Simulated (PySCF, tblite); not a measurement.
# C3H3F3O2: protonation, NMR shifts, electronic excitations

Wanted: protonation, NMR shifts, electronic excitations for C3H3F3O2 (`O=COCC(F)(F)F`).

Programs: tblite 0.8.0 and PySCF 2.14.0, with routines of our own; each step states its level. All values are computed. Atoms count from 0.

### 1 The starting structure

11 atoms, charge 0, multiplicity 1; geometry from: start built from the parent or by distance geometry.

### 2 Relaxing the molecule with GFN2-xTB

The job: settings as JSON, then the geometry in Å.

```
{"job": {"kind": "relax", "xc": "GFN2-xTB", "basis": "xTB"}, "charge": 0, "multiplicity": 1}
O      1.557300     0.756600    -1.127600
C      1.824400     0.151600    -0.137600
O      1.024800    -0.663900     0.605100
C     -0.352500    -0.697000     0.094200
C     -1.218500     0.410100     0.674300
F     -1.297800     0.352400     2.004600
F     -0.752400     1.642100     0.321700
F     -2.468200     0.321300     0.195400
H      2.841900     0.135000     0.349900
H     -0.769600    -1.674400     0.450700
H     -0.378700    -0.728500    -0.988100
```

Launch:

```sh
> OMP_NUM_THREADS=1 python redox_run.py task.json out
```

This one command runs all jobs of the session in turn.

What it wrote:

```text
step      E/eV     max force
  0    -823.82925    2.321
  1    -823.95376    0.702
  2    -823.96791    0.761
  3    -823.97478    0.445
  4    -823.97925    0.250
  5    -823.98437    0.135
  6    -823.98590    0.109
  7    -823.98732    0.074
  8    -823.98793    0.074
  9    -823.98856    0.065
 10    -823.98914    0.063
 11    -823.98982    0.073
 12    -823.99062    0.077
 13    -823.99179    0.092
 14    -823.99343    0.123
 15    -823.99531    0.123
 16    -823.99705    0.103
 17    -823.99839    0.099
 18    -823.99932    0.101
 19    -824.00012    0.088
 20    -824.00088    0.076
 21    -824.00178    0.096
 22    -824.00289    0.109
 23    -824.00403    0.114
 24    -824.00453    0.189
 25    -824.00513    0.071
 26    -824.00536    0.055
 27    -824.00571    0.039
 28    -824.00587    0.054
 29    -824.00612    0.059
 30    -824.00631    0.046
 31    -824.00654    0.046
 32    -824.00675    0.047
 33    -824.00698    0.042
 34    -824.00722    0.054
 35    -824.00748    0.048
 36    -824.00768    0.042
 37    -824.00780    0.043
 38    -824.00789    0.046
 39    -824.00800    0.031
 40    -824.00812    0.071
 41    -824.00826    0.043
 42    -824.00839    0.035
 43    -824.00849    0.027
 44    -824.00852    0.024
 45    -824.00859    0.018
 46    -824.00863    0.018
 47    -824.00867    0.020
 48    -824.00870    0.020
 49    -824.00873    0.014
 50    -824.00875    0.013
 51    -824.00876    0.012
 52    -824.00877    0.007
```

Step by step: (not every step is listed)

| step | energy from step 0 (eV) | largest force (eV/Å) |
| --- | --- | --- |
| 0 | 0.0000 | 2.3210 |
| 1 | -0.1245 | 0.7020 |
| 2 | -0.1387 | 0.7606 |
| 3 | -0.1455 | 0.4454 |
| 4 | -0.1500 | 0.2499 |
| 5 | -0.1551 | 0.1354 |
| 6 | -0.1567 | 0.1086 |
| 7 | -0.1581 | 0.0742 |
| 8 | -0.1587 | 0.0736 |
| 11 | -0.1606 | 0.0726 |
| 14 | -0.1642 | 0.1235 |
| 17 | -0.1691 | 0.0993 |
| 20 | -0.1716 | 0.0758 |
| 23 | -0.1748 | 0.1142 |
| 26 | -0.1761 | 0.0554 |
| 29 | -0.1769 | 0.0588 |
| 32 | -0.1775 | 0.0466 |
| 35 | -0.1782 | 0.0476 |
| 38 | -0.1786 | 0.0458 |
| 41 | -0.1790 | 0.0434 |
| 44 | -0.1793 | 0.0237 |
| 47 | -0.1794 | 0.0203 |
| 48 | -0.1794 | 0.0197 |
| 49 | -0.1795 | 0.0142 |
| 50 | -0.1795 | 0.0127 |
| 51 | -0.1795 | 0.0118 |
| 52 | -0.1795 | 0.0073 |

Distances of close pairs at the start and the end, largest changes first:

| bond | before (Å) | after (Å) | change (Å) |
| --- | --- | --- | --- |
| O2–C3 | 1.469 | 1.415 | -0.054 |
| C4–F6 | 1.364 | 1.334 | -0.029 |
| C1–H8 | 1.128 | 1.099 | -0.029 |
| C3–H9 | 1.121 | 1.093 | -0.028 |
| C1–O2 | 1.362 | 1.336 | -0.026 |
| C3–H10 | 1.083 | 1.098 | +0.015 |
| C3–C4 | 1.521 | 1.530 | +0.010 |
| C4–F5 | 1.334 | 1.336 | +0.002 |

The end geometry stands in the next job.

### 3 Harmonic vibrations with GFN2-xTB

The job: settings as JSON, then the geometry in Å.

```
{"job": {"kind": "ir", "xc": "GFN2-xTB", "basis": "xTB"}, "charge": 0, "multiplicity": 1}
O      1.712424     0.379008    -1.330453
C      1.884297     0.081187    -0.191529
O      0.974952    -0.453064     0.629348
C     -0.330051    -0.637118     0.113232
C     -1.277250     0.401934     0.717386
F     -1.404424     0.264201     2.039928
F     -0.865610     1.650671     0.490528
F     -2.503720     0.283363     0.192007
H      2.826679     0.180876     0.365198
H     -0.680015    -1.633602     0.394280
H     -0.326432    -0.512115    -0.977339
```

What it wrote:

```text
mode    cm-1     km/mol
  1      35.9      2.92
  2      43.2      1.73
  3     158.0      4.71
  4     244.2      6.49
  5     321.3     15.17
  6     342.2      4.81
  7     404.0     20.26
  8     469.8      9.33
  9     493.7     20.39
 10     605.2     54.55
 11     729.5     14.23
 12     820.8     23.83
 13     927.3     15.28
 14     941.5     10.08
 15     997.4     99.56
 16    1081.3    260.58
 17    1106.3    307.42
 18    1133.3    105.45
 19    1177.9    154.46
 20    1210.0    128.13
 21    1293.3     43.96
 22    1326.4     21.48
 23    1387.7     12.96
 24    1804.4    453.09
 25    2880.1     51.96
 26    2934.5      5.68
 27    2986.7      0.93
ZPE 166.615  H(298)-E 189.621  G(298)-E 80.866 kJ/mol  S 364.76 J/(mol K)
```

The strongest bands and the atoms that carry them (share of the mass-weighted mode):

| cm⁻¹ | km/mol | atoms |
| --- | --- | --- |
| 605 | 54.5 | F7 35 %, C3 17 %, C4 14 %, F5 11 % |
| 997 | 99.6 | C3 32 %, O2 21 %, C1 16 %, H9 13 % |
| 1081 | 260.6 | C4 71 %, F7 20 % |
| 1106 | 307.4 | C4 26 %, C3 19 %, O2 18 %, H10 10 % |
| 1133 | 105.5 | O2 36 %, C4 23 %, C1 17 % |
| 1178 | 154.5 | C4 66 % |
| 1210 | 128.1 | H10 34 %, H9 33 %, C4 17 % |
| 1804 | 453.1 | C1 58 %, O0 40 % |

### 4 Optimising the geometry at PBE0-D3(BJ)/def2-SVP

The job, as its differences from that of step 3:

```diff
@@ -1,2 +1,2 @@
-{"job": {"kind": "ir", "xc": "GFN2-xTB", "basis": "xTB"}, "charge": 0, "multiplicity": 1}
+{"job": {"xc": "PBE0", "basis": "def2-SVP", "d3": "d3bj", "grid": 1, "kind": "geom"}, "charge": 0, "multiplicity": 1}
 O      1.712424     0.379008    -1.330453
```

What it wrote:

```text
step   0  E = -565.11834744  max force = 0.011483
step   1  E = -565.11870173  max force = 0.004487
step   2  E = -565.11891919  max force = 0.004049
step   3  E = -565.11858325  max force = 0.010550
step   4  E = -565.11889087  max force = 0.005900
step   5  E = -565.11907138  max force = 0.001520
step   6  E = -565.11910317  max force = 0.000768
step   7  E = -565.11913133  max force = 0.001891
step   8  E = -565.11915727  max force = 0.001261
step   9  E = -565.11916809  max force = 0.000557
step  10  E = -565.11916599  max force = 0.000394
step  11  E = -565.11916650  max force = 0.000506
step  12  E = -565.11917202  max force = 0.000489
step  13  E = -565.11917652  max force = 0.000287
optimisation converged
```

It took 82 s on 1 thread of Arm Neoverse V1, shared host; peak memory 0.54 GiB.

Relaxation path: (the energy doesn't fall at every step)

| step | energy from step 0 (eV) | largest force component (eV/Å) |
| --- | --- | --- |
| 0 | 0.0000 | 0.5905 |
| 1 | -0.0096 | 0.2307 |
| 2 | -0.0156 | 0.2082 |
| 3 | -0.0064 | 0.5425 |
| 4 | -0.0148 | 0.3034 |
| 5 | -0.0197 | 0.0782 |
| 6 | -0.0206 | 0.0395 |
| 7 | -0.0213 | 0.0972 |
| 8 | -0.0220 | 0.0648 |
| 9 | -0.0223 | 0.0286 |
| 10 | -0.0223 | 0.0203 |
| 11 | -0.0223 | 0.0260 |
| 12 | -0.0224 | 0.0251 |
| 13 | -0.0226 | 0.0148 |

Close pairs (by a distance rule), those that changed most:

| bond | before (Å) | after (Å) | change (Å) |
| --- | --- | --- | --- |
| C3–C4 | 1.530 | 1.513 | -0.017 |
| C1–H8 | 1.099 | 1.108 | +0.009 |
| C1–O2 | 1.336 | 1.343 | +0.006 |
| C4–F7 | 1.340 | 1.334 | -0.006 |
| O2–C3 | 1.415 | 1.410 | -0.006 |
| C3–H9 | 1.093 | 1.098 | +0.006 |
| C4–F5 | 1.336 | 1.331 | -0.005 |
| O0–C1 | 1.190 | 1.193 | +0.003 |

The end geometry stands in the next job.

| at the end point | value |
| --- | --- |
| point group (found at 0.08 Å tolerance) | C1 |
| rotational constants (GHz, main isotopes) | 4.133, 1.310, 1.237 |
| dipole moment (D) | 1.85 |

### 5 Harmonic vibrations (C₃H₃F₃O₂): PBE0-D3(BJ)/def2-SVP

The job: settings as JSON, then the geometry in Å.

```
{"job": {"xc": "PBE0", "basis": "def2-SVP", "d3": "d3bj", "grid": 2, "kind": "hessian"}, "charge": 0, "multiplicity": 1}
O      1.694505     0.035143    -1.416027
C      1.860367    -0.206417    -0.259573
O      0.903081    -0.545809     0.618840
C     -0.425862    -0.562681     0.148763
C     -1.190350     0.594471     0.753887
F     -1.233318     0.519326     2.082204
F     -0.637527     1.762053     0.428761
F     -2.443689     0.582386     0.298337
H      2.835183    -0.200595     0.267207
H     -0.899408    -1.501309     0.466987
H     -0.455237    -0.472603    -0.946211
```

What it wrote:

```text
coarse grid: 10552 points
cycle   1  E = -564.7805932423  dE =  1.468e+00  |g| = 1.181e+00  |ddm| = 3.543e+00
cycle   2  E = -564.3017353267  dE =  4.789e-01  |g| = 2.004e+00  |ddm| = 2.232e+00
cycle   3  E = -565.0134087502  dE = -7.117e-01  |g| = 3.324e-01  |ddm| = 1.584e+00
cycle   4  E = -565.0335464768  dE = -2.014e-02  |g| = 8.937e-02  |ddm| = 2.928e-01
cycle   5  E = -565.0349281949  dE = -1.382e-03  |g| = 1.641e-02  |ddm| = 5.934e-02
cycle   6  E = -565.0349738324  dE = -4.564e-05  |g| = 6.610e-03  |ddm| = 1.512e-02
cycle   7  E = -565.0349813232  dE = -7.491e-06  |g| = 1.371e-03  |ddm| = 4.845e-03
final grid: 106968 points
cycle   8  E = -565.1190862026  dE = -1.949e-05  |g| = 1.116e-02  |ddm| = 2.225e-02
cycle   9  E = -565.1190513767  dE =  3.483e-05  |g| = 1.774e-02  |ddm| = 1.905e-02
cycle  10  E = -565.1191084371  dE = -5.706e-05  |g| = 2.129e-03  |ddm| = 1.221e-02
cycle  11  E = -565.1191092822  dE = -8.451e-07  |g| = 2.440e-04  |ddm| = 1.550e-03
cycle  12  E = -565.1191092922  dE = -1.008e-08  |g| = 9.934e-05  |ddm| = 2.792e-04
cycle  13  E = -565.1191092943  dE = -2.096e-09  |g| = 2.658e-05  |ddm| = 1.000e-04
cycle  14  E = -565.1191092945  dE = -1.160e-10  |g| = 6.681e-06  |ddm| = 2.148e-05
cycle  15  E = -565.1191092945  dE = -7.958e-12  |g| = 1.572e-06  |ddm| = 5.989e-06
converged SCF energy = -565.1191092945

mode    cm-1
  1      41.9
  2      68.4
  3     177.1
  4     269.5
  5     324.3
  6     379.7
  7     437.2
  8     543.6
  9     562.8
 10     683.1
 11     780.8
 12     879.9
 13     999.6
 14    1035.9
 15    1047.5
 16    1211.4
 17    1249.0
 18    1263.2
 19    1333.1
 20    1351.2
 21    1400.8
 22    1439.6
 23    1462.7
 24    1896.9
 25    3093.6
 26    3114.0
 27    3191.3
ZPE 180.864  H(298)-E 202.648  G(298)-E 96.277 kJ/mol  S 356.77 J/(mol K)
```

Wall time 4.1 min (1 thread of Arm Neoverse V1, shared host); peak memory 1.8 GiB.

Zero-point energy 180.86 kJ/mol (xTB gave 166.62).

### 6 Single point (C3H3F3O2): wB97X-D3(BJ)/def2-TZVP

Geometry: PBE0-D3(BJ)/def2-SVP.

The job, as its differences from that of step 5:

```diff
@@ -1,2 +1,2 @@
-{"job": {"xc": "PBE0", "basis": "def2-SVP", "d3": "d3bj", "grid": 2, "kind": "hessian"}, "charge": 0, "multiplicity": 1}
+{"job": {"kind": "sp", "xc": "wB97X", "basis": "def2-TZVP", "d3": "d3bj", "grid": 2}, "charge": 0, "multiplicity": 1}
 O      1.694505     0.035143    -1.416027
```

What it wrote:

```text
coarse grid: 10552 points
cycle   1  E = -566.1278682378  dE =  1.726e+00  |g| = 1.314e+00  |ddm| = 2.671e+00
cycle   2  E = -566.0404665713  dE =  8.740e-02  |g| = 1.609e+00  |ddm| = 1.354e+00
cycle   3  E = -566.4368053968  dE = -3.963e-01  |g| = 1.520e-01  |ddm| = 7.207e-01
cycle   4  E = -566.4398500313  dE = -3.045e-03  |g| = 8.084e-02  |ddm| = 1.028e-01
cycle   5  E = -566.4409457167  dE = -1.096e-03  |g| = 1.224e-02  |ddm| = 4.467e-02
cycle   6  E = -566.4409816186  dE = -3.590e-05  |g| = 3.352e-03  |ddm| = 1.246e-02
cycle   7  E = -566.4409858442  dE = -4.226e-06  |g| = 1.110e-03  |ddm| = 4.621e-03
final grid: 106968 points
cycle   8  E = -566.4465596719  dE = -8.525e-05  |g| = 9.154e-03  |ddm| = 3.557e-02
cycle   9  E = -566.4465594751  dE =  1.968e-07  |g| = 9.001e-03  |ddm| = 7.248e-03
cycle  10  E = -566.4465702901  dE = -1.082e-05  |g| = 6.550e-04  |ddm| = 3.640e-03
cycle  11  E = -566.4465703528  dE = -6.275e-08  |g| = 3.412e-04  |ddm| = 4.769e-04
cycle  12  E = -566.4465703709  dE = -1.810e-08  |g| = 1.074e-04  |ddm| = 2.227e-04
cycle  13  E = -566.4465703733  dE = -2.335e-09  |g| = 2.744e-05  |ddm| = 6.862e-05
converged SCF energy = -566.4465703733
```

Run time: 22 s. Hardware: 1 thread of Arm Neoverse V1, shared host; peak memory 1.1 GiB.

The fields below are evaluated on a grid from the run's orbitals.

Frontier orbitals at wB97X/def2-TZVP, with the share of their density that lies nearest to each atom:

| orbital | energy (eV) | lies on |
| --- | --- | --- |
| HOMO | -11.47 | O0 72 %; H8 11 %; O2 9 % |
| LUMO | 1.94 | C1 43 %; O0 27 %; H8 15 % |

ELF in a plane through or near 4 of the atoms.

Values, 10 rows by 14 columns:
```
0.00 0.00 0.00 0.00 0.00 0.00 0.00 0.00 0.00 0.00 0.00 0.00 0.00 0.00
0.00 0.00 0.00 0.00 0.00 0.00 0.00 0.00 0.00 0.01 0.00 0.00 0.00 0.00
0.00 0.00 0.01 0.16 0.07 0.00 0.00 0.00 0.14 0.43 0.26 0.01 0.00 0.00
0.00 0.00 0.84 0.99 0.86 0.09 0.53 0.02 0.63 0.78 0.80 0.10 0.00 0.00
0.00 0.00 0.93 1.00 0.91 0.60 0.90 0.16 0.36 0.75 0.67 0.02 0.00 0.00
0.00 0.00 0.09 0.54 0.41 0.81 0.70 0.46 0.49 0.07 0.03 0.02 0.00 0.00
0.00 0.00 0.00 0.06 0.12 0.31 0.25 0.81 0.89 0.04 0.05 0.04 0.00 0.00
0.00 0.00 0.00 0.00 0.00 0.00 0.07 0.81 0.95 0.13 0.00 0.00 0.00 0.00
0.00 0.00 0.00 0.00 0.00 0.00 0.00 0.05 0.10 0.00 0.00 0.00 0.00 0.00
0.00 0.00 0.00 0.00 0.00 0.00 0.00 0.00 0.00 0.00 0.00 0.00 0.00 0.00
```
The map spans 10.6 Å across and 7.7 Å up, centred on the molecule. Atoms in the plane (x, y in Å): O2 (-0.8, 0.1), F5 (1.8, 1.1), H8 (-2.7, 0.8), H9 (0.6, -1.3).

log10 of the density (e/Å³) in the same plane.

Ten even steps from '0' (-4.0) to '9' (1.7):
```
0000000000000000000000000000
0000000000000000000000000000
0000000000000001122211000000
0000011111000012233322000000
0000122222222223444443210000
0001234443333334566654220000
0012345554455444678765320000
0012456665666555679875320000
0012456766777655678765321000
0012445666798766666654321000
0002345566788776665544321000
0001234455666777654444321000
0001223444556677654443220000
0000112333445667654332210000
0000011222234556543221100000
0000000011123344432110000000
0000000000012223221000000000
0000000000001122111000000000
0000000000000000000000000000
0000000000000000000000000000
```
The map spans 10.6 Å across and 7.7 Å up, centred on the molecule. Atoms in the plane (x, y in Å): O2 (-0.8, 0.1), F5 (1.8, 1.1), H8 (-2.7, 0.8), H9 (0.6, -1.3).

On the surface of density 0.002 e/bohr³ the electrostatic potential runs from -1.25 V near O0 to 1.54 V near H9.

### 7 Geometry optimisation with GFN2-xTB

This step treats C3H4F3O2+, `[OH+]=COCC(F)(F)F`.

The job: settings as JSON, then the geometry in Å.

```
{"job": {"kind": "relax", "xc": "GFN2-xTB", "basis": "xTB"}, "charge": 1, "multiplicity": 1}
O      1.710700     0.029000    -1.421300
C      1.849600    -0.197800    -0.282600
O      0.920500    -0.553400     0.622000
C     -0.428400    -0.548100     0.128200
C     -1.193600     0.590600     0.765200
F     -1.244300     0.517600     2.073400
F     -0.637100     1.767900     0.417800
F     -2.432200     0.591400     0.303400
H      2.844200    -0.207400     0.266000
H     -0.908800    -1.504000     0.472300
H     -0.462200    -0.476600    -0.953100
H      2.073400    -0.706600    -1.954500
```

What it wrote:

```text
step      E/eV     max force
  0    -823.12959   11.154
  1    -823.44692    5.738
  2    -823.82701    2.491
  3    -823.90206    2.107
  4    -823.95517    0.983
  5    -824.03810    0.990
  6    -824.18827    2.790
  7    -824.28429    2.207
  8    -824.39035    0.768
  9    -824.42146    1.052
 10    -824.46776    1.002
 11    -824.49461    0.431
 12    -824.50232    0.385
 13    -824.51038    0.428
 14    -824.51957    0.509
 15    -824.52714    0.333
 16    -824.53351    0.237
 17    -824.53693    0.230
 18    -824.54025    0.217
 19    -824.54215    0.132
 20    -824.54377    0.113
 21    -824.54546    0.129
 22    -824.54717    0.142
 23    -824.54838    0.089
 24    -824.54920    0.086
 25    -824.54988    0.074
 26    -824.55051    0.081
 27    -824.55102    0.054
 28    -824.55138    0.048
 29    -824.55166    0.076
 30    -824.55191    0.077
 31    -824.55217    0.050
 32    -824.55245    0.043
 33    -824.55280    0.061
 34    -824.55322    0.088
 35    -824.55364    0.075
 36    -824.55404    0.060
 37    -824.55453    0.080
 38    -824.55531    0.118
 39    -824.55657    0.182
 40    -824.55847    0.207
 41    -824.56124    0.193
 42    -824.56546    0.187
 43    -824.57158    0.206
 44    -824.57836    0.201
 45    -824.58056    0.341
 46    -824.58284    0.371
 47    -824.58832    0.173
 48    -824.59044    0.131
 49    -824.59393    0.180
 50    -824.59561    0.128
 51    -824.59737    0.129
 52    -824.59868    0.112
 53    -824.59970    0.063
 54    -824.60021    0.063
 55    -824.60054    0.053
 56    -824.60077    0.040
 57    -824.60110    0.038
 58    -824.60126    0.031
 59    -824.60142    0.041
 60    -824.60160    0.042
 61    -824.60190    0.049
 62    -824.60234    0.072
 63    -824.60284    0.072
 64    -824.60324    0.046
 65    -824.60351    0.038
 66    -824.60373    0.038
 67    -824.60396    0.035
 68    -824.60412    0.026
 69    -824.60418    0.020
 70    -824.60421    0.020
 71    -824.60425    0.019
 72    -824.60431    0.023
 73    -824.60441    0.036
 74    -824.60453    0.045
 75    -824.60467    0.046
 76    -824.60483    0.038
 77    -824.60500    0.033
 78    -824.60516    0.037
 79    -824.60529    0.033
 80    -824.60543    0.043
 81    -824.60563    0.052
 82    -824.60594    0.054
 83    -824.60635    0.075
 84    -824.60678    0.077
 85    -824.60711    0.048
 86    -824.60728    0.036
 87    -824.60731    0.050
 88    -824.60742    0.014
 89    -824.60744    0.009
```

Along the way: (not every step is listed)

| step | energy from step 0 (eV) | largest force (eV/Å) |
| --- | --- | --- |
| 0 | 0.0000 | 11.1538 |
| 1 | -0.3173 | 5.7381 |
| 2 | -0.6974 | 2.4915 |
| 3 | -0.7725 | 2.1065 |
| 4 | -0.8256 | 0.9830 |
| 5 | -0.9085 | 0.9899 |
| 6 | -1.0587 | 2.7896 |
| 7 | -1.1547 | 2.2073 |
| 8 | -1.2608 | 0.7683 |
| 15 | -1.3976 | 0.3325 |
| 22 | -1.4176 | 0.1418 |
| 29 | -1.4221 | 0.0755 |
| 36 | -1.4244 | 0.0601 |
| 43 | -1.4420 | 0.2062 |
| 50 | -1.4660 | 0.1281 |
| 57 | -1.4715 | 0.0380 |
| 64 | -1.4737 | 0.0459 |
| 71 | -1.4747 | 0.0186 |
| 78 | -1.4756 | 0.0367 |
| 84 | -1.4772 | 0.0766 |
| 85 | -1.4775 | 0.0476 |
| 86 | -1.4777 | 0.0360 |
| 87 | -1.4777 | 0.0505 |
| 88 | -1.4778 | 0.0139 |
| 89 | -1.4778 | 0.0086 |

Distances of close pairs at the start and the end, largest changes first:

| bond | before (Å) | after (Å) | change (Å) |
| --- | --- | --- | --- |
| O0–C1 | 1.169 | 1.271 | +0.101 |
| C1–O2 | 1.345 | 1.254 | -0.090 |
| C3–C4 | 1.513 | 1.555 | +0.042 |
| C1–H8 | 1.136 | 1.097 | -0.038 |
| C3–H9 | 1.124 | 1.095 | -0.029 |
| C3–H10 | 1.084 | 1.096 | +0.011 |
| C4–F5 | 1.311 | 1.320 | +0.009 |
| C4–F6 | 1.348 | 1.341 | -0.006 |

The final coordinates are the input of the step that follows.

### 8 Vibrational analysis with GFN2-xTB

The job: settings as JSON, then the geometry in Å.

```
{"job": {"kind": "ir", "xc": "GFN2-xTB", "basis": "xTB"}, "charge": 1, "multiplicity": 1}
O      1.502461     0.035791    -1.382082
C      1.753399    -0.380702    -0.208103
O      0.869896    -0.803333     0.575328
C     -0.524603    -0.773022     0.257262
C     -1.089187     0.624303     0.640294
F     -1.159429     0.777009     1.949894
F     -0.265194     1.568716     0.162393
F     -2.282923     0.797864     0.109556
H      2.768761    -0.421489     0.206307
H     -1.009245    -1.536602     0.874693
H     -0.710262    -0.942913    -0.809125
H      2.238358     0.357096    -1.939636
```

What it wrote:

```text
mode    cm-1     km/mol
  1      38.8      1.33
  2      86.6      7.58
  3     159.0     12.47
  4     223.0      3.32
  5     326.5     15.46
  6     356.0     13.35
  7     426.7     30.95
  8     468.7      9.84
  9     490.4     14.86
 10     611.0    142.76
 11     653.9     94.36
 12     684.3      3.71
 13     814.0     17.34
 14     916.0      8.80
 15     932.9     10.01
 16     956.8     52.33
 17    1056.3    178.78
 18    1085.8    171.99
 19    1124.2    260.92
 20    1142.1     72.73
 21    1190.8    251.77
 22    1258.6     73.17
 23    1285.6      9.06
 24    1327.5    145.85
 25    1374.0     30.02
 26    1581.6    537.98
 27    2930.3     33.83
 28    2965.7      9.60
 29    2983.8     34.48
 30    3311.0    369.95
ZPE 195.960  H(298)-E 219.176  G(298)-E 110.566 kJ/mol  S 364.28 J/(mol K)
```

The strongest bands and the atoms that carry them (share of the mass-weighted mode):

| cm⁻¹ | km/mol | atoms |
| --- | --- | --- |
| 611 | 142.8 | F7 26 %, C3 15 %, C4 13 %, F5 11 % |
| 1056 | 178.8 | H11 62 % |
| 1086 | 172.0 | C4 61 %, F6 12 %, C3 11 % |
| 1124 | 260.9 | C4 60 %, F7 17 % |
| 1191 | 251.8 | C4 38 %, H9 31 %, H10 15 % |
| 1328 | 145.8 | C1 37 %, O0 30 %, O2 20 % |
| 1582 | 538.0 | C1 67 %, O2 20 % |
| 3311 | 369.9 | H11 94 % |

(Continued in part 2 of 4.)
